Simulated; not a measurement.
# HSE06/def2-SVP (core potential) run of InCl3 (SMILES [Cl][In]([Cl])[Cl])

What is the energy change on altering one bond length of InCl3 at HSE06/def2-SVP (core potential)? 

The results are computed with an electronic-structure code.

42 further runs of the same task are left out: 6 that didn't finish, 36 set aside as unsound or not needed. Runs told in other sessions of the task aren't counted.

## Step 1: The structure to begin with

The species is InCl3 (4 atoms), meant as a singlet with charge 0. As SMILES, `[Cl][In]([Cl])[Cl]`. Geometry: relaxed at PBE0-D4/def2-TZVP.

Bond lengths: Cl1–In2 2.293 Å, In2–Cl3 2.293 Å, In2–Cl4 2.293 Å. Angles: Cl1–In2–Cl3 120.0°, Cl1–In2–Cl4 120.0°, Cl3–In2–Cl4 120.0°.

## Step 2: A single-point energy at HSE06/def2-SVP (core potential)

molecule.yaml

```yaml
crystal:
  periodic: [false, false, false]
  atoms:
    - {symbol: Cl, position_ang: [-0.202900, 0.521500, 2.213600]}
    - {symbol: In, position_ang: [0.014400, -0.014800, -0.005300]}
    - {symbol: Cl, position_ang: [1.015900, -1.985200, -0.615300]}
    - {symbol: Cl, position_ang: [-0.772000, 1.418300, -1.613200]}
basis:
  gaussian: {orbitals: def2-SVP}
accuracy: high
hamiltonian: {xc: {name: HSE06}}
output: {orbitals: {seedname: orbitals}}
```

Command:

```console
dft run molecule.yaml --threads 1 --pin off --max-ram 3480MiB --events-out events.jsonl --progress --plain --runs-dir runs
```

The program printed:

```text
Warning: RAYON_NUM_THREADS=1 ignored (pool sized by the plan → 1); use --threads N
Functional definition: HSE06
  name "HSE06"
  parameter a = 0.25
  parameter omega = 0.11/bohr
  exchange = pbe_x - a*pbe_x_sr(omega) + a*exact_x_sr(omega)
  correlation = pbe_c
1621 factors; integrals over basis functions are off by at most 1.1e-8 eV
97 factors; integrals over basis functions are off by at most 1.5e-9 eV
mean field evaluation 1: about -42719.5304 eV, gradient 2.2e1 eV
mean field evaluation 2: about -42718.0715 eV, gradient 3.2e1 eV
mean field evaluation 4: about -42720.9745 eV, gradient 3.9e-1 eV
mean field evaluation 8: about -42721.0378 eV, gradient 3.2e-2 eV
mean field evaluation 16: about -42721.0378 eV, gradient 3.8e-7 eV
mean field -42721.03783532 eV, -1569.9691830884 hartree, gradient 4.6e-8 eV, S^2 0.000000; 0 other end points of the search recorded, 0 dependent functions left out
reference -42721.03783955 eV, -1569.9691832441 hartree; 36, 36 occupied and 44, 44 virtual orbitals, 1621 factors
Total energy: -42721.03783955 eV, -1569.9691832441 hartree
```

Wall time 8.7 s (1 thread of Arm Neoverse V1, shared host); peak memory 0.29 GiB.

## Step 3: The distorted shape

job.yaml

```yaml
crystal:
  periodic: [false, false, false]
  atoms:
    - {symbol: Cl, position_ang: [-1.404713, 2.886006, 2.945608]}
    - {symbol: In, position_ang: [-1.187413, 2.349706, 0.726708]}
    - {symbol: Cl, position_ang: [1.015900, -1.985200, -0.615300]}
    - {symbol: Cl, position_ang: [-1.973813, 3.782806, -0.881192]}
basis:
  gaussian: {orbitals: def2-SVP}
output: {orbitals: {seedname: orbitals}}
hamiltonian: {xc: {name: HSE06}}
accuracy: high
```

Command:

```console
dft run job.yaml --threads 1 --pin off --max-ram 3480MiB --events-out events.jsonl --progress --plain --runs-dir runs
```

The program printed, shortened:

```text
Warning: RAYON_NUM_THREADS=1 ignored (pool sized by the plan → 1); use --threads N
[... 6 set-up lines as earlier in the session ...]
1544 factors; integrals over basis functions are off by at most 7.7e-9 eV
108 factors; integrals over basis functions are off by at most 8.8e-10 eV
mean field evaluation 1: about -42711.1854 eV, gradient 3.1e1 eV
mean field evaluation 2: about -42491.5151 eV, gradient 1.1e2 eV
mean field evaluation 4: about -42703.8748 eV, gradient 3.2e1 eV
mean field evaluation 8: about -42713.2758 eV, gradient 1.9e1 eV
mean field evaluation 16: about -42716.6162 eV, gradient 5.5e-2 eV
mean field evaluation 32: about -42716.3876 eV, gradient 4.6e0 eV
mean field -42716.61619754 eV, -1569.8066908973 hartree, gradient 3.0e-8 eV, S^2 0.000000; 4 other end points of the search recorded, 0 dependent functions left out
reference -42716.61620160 eV, -1569.8066910465 hartree; 36, 36 occupied and 44, 44 virtual orbitals, 1544 factors
Total energy: -42716.61620160 eV, -1569.8066910465 hartree
```

It took 11 s on 1 thread of Arm Neoverse V1, shared host; peak memory 0.3 GiB.

## Step 4: Outcome

Level: HSE06/def2-SVP (core potential).

| quantity | value |
| --- | --- |
| first shape: total energy | -1569.96918 Eh |
| first shape: HOMO energy | -8.87 eV |
| first shape: LUMO energy | -3.14 eV |
| first shape: HOMO–LUMO gap | 5.73 eV |
| distorted shape: total energy | -1569.80669 Eh |
| distorted shape: HOMO energy | -6.78 eV |
| distorted shape: LUMO energy | -6.42 eV |
| distorted shape: HOMO–LUMO gap | 0.36 eV |
| energy change with the In2–Cl3 bond stretched from 2.293 to 5.045 Å | 4.422 eV |

With the In2–Cl3 bond stretched from 2.293 to 5.045 Å the energy rises by 4.42 eV (427 kJ/mol). The first shape isn't relaxed at this level, so the change isn't measured from a minimum. A restricted reference can't describe the breaking bond well at this length.
